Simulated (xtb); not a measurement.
# GFN2-xTB run of GeNH3 (SMILES [NH2][GeH])

Aim: the energy change on altering one bond length of GeNH3 at GFN2-xTB, from 2 runs. 

The calculation is run with xtb 6.7.1.

12 further runs of the same task are left out: 12 set aside as unsound or not needed.

## (1) Starting point

The species is GeNH3 (5 atoms), meant as a singlet with charge 0. SMILES: `[NH2][GeH]`. Geometry: relaxed at PBE0-D4/def2-TZVP. This is one conformer, not always the lowest.

Bond lengths: N1–Ge2 1.816 Å, N1–H3 1.008 Å, N1–H4 1.007 Å, Ge2–H5 1.602 Å. Angles: N1–Ge2–H5 92.6°, Ge2–N1–H3 121.9°, Ge2–N1–H4 125.6°, H3–N1–H4 112.5°.

## (2) Energy and gradient at GFN2-xTB

File .CHRG:

```
0
```

File .UHF:

```
0
```

File struc.xyz:

```xyz
5

N     -0.08410000    -0.60220000     0.09740000
Ge     0.98880000     0.85340000     0.25980000
H      0.18060000    -1.50200000     0.46530000
H     -0.98500000    -0.62010000    -0.35250000
H     -0.05030000     1.79720000    -0.51130000
```

Run with:

```
$ xtb struc.xyz --grad --json > out.txt 2> xtb.err
```

Output:

```text
* xtb version 6.7.1
[...]
          :  # basis functions                  17          :
[...]
          :  # electrons                        12          :
[...]
          :  Hamiltonian                  GFN2-xTB          :
[...]
          :  net charge                          0          :
          :  unpaired electrons                  0          :
[...]
   *** convergence criteria satisfied after 13 iterations ***
[...]
         ::                     SUMMARY                     ::
         :::::::::::::::::::::::::::::::::::::::::::::::::::::
         :: total energy              -6.383089432040 Eh    ::
         :: gradient norm              0.016224350461 Eh/a0 ::
         :: HOMO-LUMO gap              3.639000695059 eV    ::
         ::.................................................::
         :: SCC energy                -6.431483147358 Eh    ::
         :: -> isotropic ES            0.004027733230 Eh    ::
         :: -> anisotropic ES          0.002269623040 Eh    ::
         :: -> anisotropic XC          0.001697802695 Eh    ::
         :: -> dispersion             -0.001822761249 Eh    ::
         :: repulsion energy           0.048393715318 Eh    ::
         :: add. restraining           0.000000000000 Eh    ::
         :: total charge               0.000000000000 e     ::
         :::::::::::::::::::::::::::::::::::::::::::::::::::::
[...]
         6        2.0000           -0.3643469              -9.9144 (HOMO)
         7                         -0.2306161              -6.2754 (LUMO)
[...]
     #   Z          covCN         q      C6AA      α(0)
     1   7          2.554    -0.383    29.929     8.125
     2  32          1.731     0.231   251.139    33.127
     3   1          0.861     0.151     1.396     1.851
     4   1          0.860     0.166     1.295     1.783
     5   1          0.898    -0.165     8.533     4.571
[...]
     #   Z sym  total        # sym  WBO       # sym  WBO       # sym  WBO
 ---------------------------------------------------------------------------
     1   7      3.293 --     2      1.382     3      0.955     4      0.947
     2  32      2.381 --     1      1.382     5      0.957
     3   1      0.977 --     1      0.955
     4   1      0.972 --     1      0.947
     5   1      0.973 --     2      0.957
 ---------------------------------------------------------------------------
[...]
molecular dipole:
                 x           y           z       tot (Debye)
 q only:        0.251      -0.375       0.224
   full:        0.103      -0.581       0.204       1.586
molecular quadrupole (traceless):
[...]
          | TOTAL ENERGY               -6.383089432040 Eh   |
          | GRADIENT NORM               0.016224350461 Eh/α |
          | HOMO-LUMO GAP               3.639000695059 eV   |
           -------------------------------------------------
[...]
```

Standard error:

```text
normal termination of xtb
```

It took 0.022 s on 1 thread of Arm Neoverse V1, shared host.

## (3) The distorted shape, same level

File geom.xyz:

```xyz
5
start
N     -0.24503800    -0.82054400     0.07304000
Ge     0.98880000     0.85340000     0.25980000
H      0.01966200    -1.72034400     0.44094000
H     -1.14593800    -0.83844400    -0.37686000
H     -0.05030000     1.79720000    -0.51130000
```

Run with:

```
$ xtb geom.xyz --gfn 2 --json --chrg 0 --grad | tee xtb.out
```

Output (excerpt; [...] marks lines left out):

```text
* xtb version 6.7.1
[...]
          :  # basis functions                  17          :
[...]
          :  # electrons                        12          :
[...]
          :  Hamiltonian                  GFN2-xTB          :
[...]
          :  net charge                          0          :
          :  unpaired electrons                  0          :
[...]
   *** convergence criteria satisfied after 16 iterations ***
[...]
         ::                     SUMMARY                     ::
         :::::::::::::::::::::::::::::::::::::::::::::::::::::
         :: total energy              -6.363934694623 Eh    ::
         :: gradient norm              0.079793447143 Eh/a0 ::
         :: HOMO-LUMO gap              2.839616666228 eV    ::
         ::.................................................::
         :: SCC energy                -6.405976352131 Eh    ::
         :: -> isotropic ES            0.004570867227 Eh    ::
         :: -> anisotropic ES          0.004837618706 Eh    ::
         :: -> anisotropic XC          0.002268731861 Eh    ::
         :: -> dispersion             -0.001783621059 Eh    ::
         :: repulsion energy           0.042041657509 Eh    ::
         :: add. restraining           0.000000000000 Eh    ::
         :: total charge               0.000000000000 e     ::
         :::::::::::::::::::::::::::::::::::::::::::::::::::::
[...]
         6        2.0000           -0.3564190              -9.6987 (HOMO)
         7                         -0.2520650              -6.8590 (LUMO)
[...]
molecular dipole:
                 x           y           z       tot (Debye)
 q only:        0.409      -0.076       0.227
   full:        0.493      -0.013       0.252       1.407
molecular quadrupole (traceless):
[...]
          | TOTAL ENERGY               -6.363934694623 Eh   |
          | GRADIENT NORM               0.079793447143 Eh/α |
          | HOMO-LUMO GAP               2.839616666228 eV   |
           -------------------------------------------------
[...]
```

Standard error:

```text
normal termination of xtb
```

Run time: 0.022 s. Hardware: 1 thread of Arm Neoverse V1, shared host.

## (4) What came out

At GFN2-xTB:

| quantity | value |
| --- | --- |
| first shape: total energy | -6.38309 Eh |
| first shape: dipole moment | 1.59 D |
| first shape: HOMO energy | -9.91 eV |
| first shape: LUMO energy | -6.28 eV |
| first shape: HOMO–LUMO gap | 3.64 eV |
| first shape: dispersion energy | -4.79 kJ/mol |
| first shape: largest force on an atom | 0.574 eV/Å |
| first shape: mean polarisability (D4 model) | 49.5 bohr³ |
| distorted shape: total energy | -6.36393 Eh |
| distorted shape: dipole moment | 1.41 D |
| distorted shape: HOMO energy | -9.70 eV |
| distorted shape: LUMO energy | -6.86 eV |
| distorted shape: HOMO–LUMO gap | 2.84 eV |
| distorted shape: dispersion energy | -4.68 kJ/mol |
| distorted shape: largest force on an atom | 2.903 eV/Å |
| distorted shape: mean polarisability (D4 model) | 49.4 bohr³ |
| energy change with the N1–Ge2 bond stretched from 1.816 to 2.088 Å | 0.521 eV |

**Reading.** With the N1–Ge2 bond stretched from 1.816 to 2.088 Å the energy rises by 0.52 eV (12.0 kcal/mol). The first shape isn't relaxed at this level, so the change isn't measured from a minimum. The largest force (first shape) is 0.57 eV/Å: the shape isn't a stationary point for this species at this level. Mulliken charges (distorted shape) run from -0.43 on N1 to +0.28 on Ge2.
